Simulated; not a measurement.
Working through vertical energies of changing the electron count of C2H5ClOSi, SMILES O[SiH]1CC1Cl

Computed with the Python package of the program (0.2.0).

At the Python prompt:
```pycon
>>> import dft as az
>>> def energy_of(molecule, charge=0, unpaired=0):
...     calc = molecule.calculation().basis(gaussian="def2-TZVP").functional("B3LYP")
...     if charge:
...         calc = calc.charge(charge)
...     if unpaired:
...         calc = calc.spin("collinear", total=unpaired)
...     report = calc.run().report
...     if report["published_state_doubts"]:
...         print("  doubts:", report["published_state_doubts"])
...     return report["free_energy_ev"]
...
>>> geometry = (
...     az.Crystal.molecule()
...     .atom("O", [-1.964, 0.0988, -0.5576])
...     .atom("Si", [-0.5305, -0.5654, -0.6923])
...     .atom("C", [0.4127, -0.328, 0.9022])
...     .atom("C", [1.0299, 0.4149, -0.2739])
...     .atom("Cl", [0.8416, 2.1388, -0.3179])
...     .atom("H", [-2.0084, 1.1043, -0.3445])
...     .atom("H", [-0.4882, -2.0113, -0.9763])
...     .atom("H", [-0.0697, 0.2141, 1.6729])
...     .atom("H", [0.9665, -1.2057, 1.2783])
...     .atom("H", [1.8933, 0.0884, -0.6879])
... )
>>> # total-energy differences at one geometry
>>> parent = energy_of(geometry, 0, 0)

>>> cation = energy_of(geometry, 1, 1)
>>> print(f"E(N)   = {parent:.5f} eV")
E(N)   = -24605.44601 eV
>>> print(f"E(N-1) = {cation:.5f} eV  (1 unpaired)")
E(N-1) = -24597.18122 eV  (1 unpaired)
>>> print(f"vertical ionisation energy {cation - parent:.3f} eV")
vertical ionisation energy 8.265 eV
```

At this unrelaxed geometry removing an electron costs 8.26 eV.

Total energies depend on the basis set; only differences at equal settings carry meaning. The geometry is a force-field or estimated start, not a minimum of this method, and the basis set is short of its limit. All parts are taken at fixed geometry, without zero-point energy. At an unrelaxed start these energies can be a whole eV from those at the minimum, and a small affinity can change sign. b3lyp holds the VWN-RPA fit, as in Gaussian; the form of ORCA and Turbomole is b3lyp5. Hardware and time: 26 s on 1 thread of Arm Neoverse V2, on a shared host, peak memory 0.63 GiB.

(Lines on the test bed's own set-up are left out of the output.)
